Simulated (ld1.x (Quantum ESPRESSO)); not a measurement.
**Pseudopotential generation for tantalum: PAW, LDA (PW92)**

Aim: build the potential from the settings below, then test how well it stands in for the atom: other configurations, scattering, ghost states and the plane-wave cutoff that it needs.

The numbers are computed with ld1.x (Quantum ESPRESSO) 7.5 (LDA (PW92), scalar-relativistic, spin-unpolarised reference atom).

### Step 1. Settings

The settings as typed:

- element: tantalum (Ta, Z = 73)
- type: PAW
- frozen core: [Kr] 4d10 4f14
- valence charge: 13
- reference configuration: 5s2 5p6 5d3 6s2 6p0
- partial waves: 5s (bound): rcut 1.40, rcutus 1.65 bohr; 6s (bound): rcut 1.40, rcutus 1.65 bohr; 5p (bound): rcut 1.70, rcutus 1.95 bohr; 6p (bound, empty): rcut 1.70, rcutus 1.95 bohr; 5d (bound): rcut 1.85, rcutus 2.30 bohr; 5d channel at 0.7 Ry: rcut 1.85, rcutus 2.30 bohr
- local potential: all-electron potential smoothed inside 1.60 bohr (lloc = -1)
- core correction: Bessel-smoothed model core inside 1.70 bohr
- augmentation charge: BESSEL, radius 1.35 bohr

The outer shells as boxes (Hund's rule for the drawing; the calculation is spin-unpolarised):

```
[Kr] core
4d [↑↓][↑↓][↑↓][↑↓][↑↓]
4f [↑↓][↑↓][↑↓][↑↓][↑↓][↑↓][↑↓]
5s [↑↓]
5p [↑↓][↑↓][↑↓]
5d [↑ ][↑ ][↑ ][  ][  ]
6s [↑↓]
6p [  ][  ][  ]
```

An earlier all-electron run gives the scale for the radii.

All-electron outer shells of the reference configuration (LDA (PW92), scalar-relativistic, ld1.x):

```
shell  level (eV)  outermost node (bohr)  outermost maximum (bohr)
   4d     -222.00                   0.22                      0.46
   5s      -73.19                   0.54                      0.98
   5p      -39.56                   0.58                      1.13
   4f      -24.93                      –                      0.44
   6s       -5.61                   1.32                      2.74
   5d       -3.78                   0.65                      1.58
   6p       -1.48                   1.59                      3.89
```

### Step 2. Generation

Contents of Ta.in:

```
 &input
   title='Ta', zed=73., rel=1, dft='PW', iswitch=3,
   config='[Xe] 4f14 5d3 6s2 6p0',
   nld=3, rlderiv=2.50, eminld=-7.0, emaxld=5.0, deld=0.02
 /
 &inputp
   pseudotype=3, lpaw=.true., tm=.true., lloc=-1, rcloc=1.60,
   nlcc=.true., new_core_ps=.true., rcore=1.70,
   which_augfun='BESSEL', rmatch_augfun=1.35,
   file_pseudopw='Ta.UPF', file_wfcaegen='ae.wfc', file_wfcncgen='nc.wfc', file_beta='beta', file_chi='chi', file_wfcusgen='us.wfc'
 /
6
5S  1  0   2.00   0.00  1.40  1.65  0.0
6S  2  0   2.00   0.00  1.40  1.65  0.0
5P  2  1   6.00   0.00  1.70  1.95  0.0
6P  3  1   0.00   0.00  1.70  1.95  0.0
5D  3  2   3.00   0.00  1.85  2.30  0.0
5D  3  2   0.00   0.70  1.85  2.30  0.0
 &test
   configts(1)='5s2 5p6 5d3 6s2 6p0'
 /
```

Launch:

```bash
$ ld1.x < Ta.in > Ta.out
```

What the program wrote to Ta.out (without the banner and most projector matrices):

```text
     Program LD1 v.7.5
     --------------------------- All-electron run ----------------------------

     Ta
     scalar relativistic calculation

     atomic number is 73.00
     dft =PW   lsd =0 sic =0 latt =0  beta=0.20 tr2=1.0E-14
     Exchange-correlation= PW
                           (   1   4   0   0   0   0   0)
     mesh =1273 r(mesh) = 100.43799 a.u. xmin = -7.00 dx = 0.01250
     1 Ry =  13.60569312 eV, c = 137.03599908

     n l     nl                  e(Ry)          e(Ha)          e(eV)
     1 0     1S 1( 2.00)     -4947.5398     -2473.7699    -67314.7087
     2 0     2S 1( 2.00)      -850.1241      -425.0620    -11566.5271
     2 1     2P 1( 6.00)      -745.2653      -372.6327    -10139.8511
     3 0     3S 1( 2.00)      -194.7097       -97.3548     -2649.1598
     3 1     3P 1( 6.00)      -163.5274       -81.7637     -2224.9032
     4 0     4S 1( 2.00)       -39.6482       -19.8241      -539.4406
     4 1     4P 1( 6.00)       -29.4148       -14.7074      -400.2083
     3 2     3D 1(10.00)      -127.0837       -63.5419     -1729.0623
     5 0     5S 1( 2.00)        -5.3797        -2.6898       -73.1939
     5 1     5P 1( 6.00)        -2.9078        -1.4539       -39.5624
     4 2     4D 1(10.00)       -16.3167        -8.1584      -222.0007
     4 3     4F 1(14.00)        -1.8323        -0.9161       -24.9291
     5 2     5D 1( 3.00)        -0.2780        -0.1390        -3.7826
     6 0     6S 1( 2.00)        -0.4125        -0.2063        -5.6128
     6 1     6P 1( 0.00)        -0.1086        -0.0543        -1.4776

     final scf error:  5.7E-15 reached in  28 iterations

     Etot =  -31190.686556 Ry,  -15595.343278 Ha, -424370.909575 eV

     Ekin =   34267.194789 Ry,   17133.597395 Ha,  466228.936487 eV
     Encl =  -77054.235845 Ry,  -38527.117922 Ha,-1048376.286730 eV
     Eh   =   12208.120285 Ry,    6104.060143 Ha,  166099.938211 eV
     Exc  =    -611.765786 Ry,    -305.882893 Ha,   -8323.497542 eV

     normalization and overlap integrals

     s(1S/1S) =  1.000000  <r> =   0.0187  <r2> =    0.0005  r(max) =   0.0116
     s(2S/2S) =  1.000000  <r> =   0.0790  <r2> =    0.0074  r(max) =   0.0670
     s(2P/2P) =  1.000000  <r> =   0.0706  <r2> =    0.0061  r(max) =   0.0549
     s(3S/3S) =  1.000000  <r> =   0.2050  <r2> =    0.0480  r(max) =   0.1891
     s(3P/3P) =  1.000000  <r> =   0.2050  <r2> =    0.0487  r(max) =   0.1868
     s(4S/4S) =  1.000000  <r> =   0.4590  <r2> =    0.2379  r(max) =   0.4315
     s(4P/4P) =  1.000000  <r> =   0.4880  <r2> =    0.2710  r(max) =   0.4480
     s(3D/3D) =  1.000000  <r> =   0.1857  <r2> =    0.0404  r(max) =   0.1510
     s(5S/5S) =  1.000000  <r> =   1.0994  <r2> =    1.3599  r(max) =   0.9847
     s(5P/5P) =  1.000000  <r> =   1.2942  <r2> =    1.9043  r(max) =   1.1298
     s(4D/4D) =  1.000000  <r> =   0.5233  <r2> =    0.3177  r(max) =   0.4593
     s(4F/4F) =  1.000000  <r> =   0.6394  <r2> =    0.5211  r(max) =   0.4424
     s(5D/5D) =  1.000000  <r> =   2.2470  <r2> =    6.2421  r(max) =   1.5833
     s(6S/6S) =  1.000000  <r> =   3.2789  <r2> =   12.2730  r(max) =   2.7443
     s(6P/6P) =  1.000000  <r> =   4.8466  <r2> =   27.4024  r(max) =   3.8944

     ------------------------ End of All-electron run ------------------------

     --------------------- Generating PAW atomic setup --------------------

      Generating local potential from pseudized AE potential:
      Matching radius rcloc =   1.6000

      Local pseudo, rcloc= 1.583 Estimated cut-off energy=     9.98 Ry

      Computing core charge for nlcc:

       r > 1.71 : true rho core
      Core charge pseudized with two Bessel functions
      Integrated core pseudo-charge :   3.17
      Wfc-us  5S rcutus= 1.665  Estimated cut-off energy=    19.62 Ry
      Wfc-us  6S rcutus= 1.665  Estimated cut-off energy=    38.85 Ry
      Wfc-us  5P rcutus= 1.934  Estimated cut-off energy=    22.62 Ry
      Wfc-us  6P rcutus= 1.934  Estimated cut-off energy=    41.06 Ry
      Wfc-us  5D rcutus= 2.304  Estimated cut-off energy=    21.59 Ry
      Wfc-us  5D rcutus= 2.304  Estimated cut-off energy=    28.04 Ry

     Required augmentation: BESSEL   radius:    1.350000
     Suggested rho cutoff for augmentation:  53.46 Ry

     Estimated PAW energy = -707.975779 Ryd

     The PAW screened D coefficients
    11.67684     4.63671     0.00000     0.00000     0.00000     0.00000
     4.63671     1.77370     0.00000     0.00000     0.00000     0.00000
     0.00000     0.00000     1.29814     0.90842     0.00000     0.00000
     0.00000     0.00000     0.90842     0.31473     0.00000     0.00000
     0.00000     0.00000     0.00000     0.00000     0.06865     0.09933
     0.00000     0.00000     0.00000     0.00000     0.09933     0.11474

     The PAW descreened D coefficients (US)
     1.87266     0.38776     0.00000     0.00000     0.00000     0.00000
     0.38776    -0.06203     0.00000     0.00000     0.00000     0.00000
     0.00000     0.00000     1.88004    -0.41672     0.00000     0.00000
     0.00000     0.00000    -0.41672    -0.50071     0.00000     0.00000
     0.00000     0.00000     0.00000     0.00000     1.60482     1.31950
     0.00000     0.00000     0.00000     0.00000     1.31950     1.07942

     ------------------- End of pseudopotential generation -------------------

     [... the all-electron block is printed once more ...]


     Computing logarithmic derivative in   2.49880
     Computing logarithmic derivative in   2.49880
     Computing the partial wave expansion
     R is outside the sphere for l=    0 j= 0.00
     R is outside the sphere for l=    0 j= 0.00
     R is outside the sphere for l=    1 j= 0.00
     R is outside the sphere for l=    1 j= 0.00
     R is outside the sphere for l=    2 j= 0.00
     R is outside the sphere for l=    2 j= 0.00

     ---------------------- Testing the pseudopotential ----------------------

     Ta
     scalar relativistic calculation

     atomic number is 73.00   valence charge is 13.00
     dft = SLA  PW   NOGX NOGC   lsd =0 sic =0 latt =0  beta=0.20 tr2=1.0E-14
     mesh =1273 r(mesh) = 100.43799 xmin = -7.00 dx = 0.01250

     n l     nl             e AE (Ry)        e PS (Ry)    De AE-PS (Ry)
     1 0     5S   1( 2.00)       -5.37965       -5.37953       -0.00012
     2 1     5P   1( 6.00)       -2.90778       -2.90770       -0.00008
     3 2     5D   1( 3.00)       -0.27802       -0.27799       -0.00003
     2 0     6S   1( 2.00)       -0.41253       -0.41252       -0.00001
     3 1     6P   1( 0.00)       -0.10860       -0.10860        0.00000

     eps = 8.3E-17  iter =  6

     Etot =  -31190.686556 Ry,  -15595.343278 Ha, -424370.909575 eV
     Etotps =  -707.975792 Ry,    -353.987896 Ha,   -9632.501366 eV

     Ekin =     228.009533 Ry,     114.004766 Ha,    3102.227730 eV
     Encl =    -414.510630 Ry,    -207.255315 Ha,   -5639.704431 eV
     Ehrt =      90.291330 Ry,      45.145665 Ha,    1228.476133 eV
     Ecxc =    -611.766025 Ry,    -305.883012 Ha,   -8323.500798 eV
     (Ecc =      -3.274625 Ry,      -1.637312 Ha,     -44.553540 eV)

     ---------------------- End of pseudopotential test ----------------------
```

It took 2.3 s on 1 thread of Neoverse-V2, shared host. This counts the later configuration tests of the new file too.

All-electron and pseudo partial waves u(r) = r·R(r), from the program's wave files:

| r (bohr) | 5d AE | 5d PS |
| --- | --- | --- |
| 0.115 | 0.1985 | 0.0010 |
| 0.230 | -0.0428 | 0.0079 |
| 0.345 | -0.2777 | 0.0258 |
| 0.460 | -0.2723 | 0.0580 |
| 0.575 | -0.1229 | 0.1062 |
| 0.690 | 0.0686 | 0.1695 |
| 0.805 | 0.2494 | 0.2449 |
| 0.920 | 0.3992 | 0.3278 |
| 1.035 | 0.5141 | 0.4124 |
| 1.150 | 0.5964 | 0.4927 |
| 1.265 | 0.6515 | 0.5634 |
| 1.380 | 0.6848 | 0.6200 |
| 1.495 | 0.7010 | 0.6599 |
| 1.610 | 0.7044 | 0.6828 |
| 1.725 | 0.6982 | 0.6898 |
| 1.840 | 0.6851 | 0.6836 |
| 1.955 | 0.6670 | 0.6679 |
| 2.070 | 0.6456 | 0.6464 |
| 2.185 | 0.6220 | 0.6221 |
| 2.300 | 0.5970 | 0.5970 |
| 2.415 | 0.5714 | 0.5714 |
| 2.530 | 0.5456 | 0.5456 |
| 2.645 | 0.5199 | 0.5199 |
| 2.760 | 0.4947 | 0.4947 |
| 2.875 | 0.4700 | 0.4700 |
| 2.990 | 0.4461 | 0.4461 |

(Continued in part 2 of 2.)
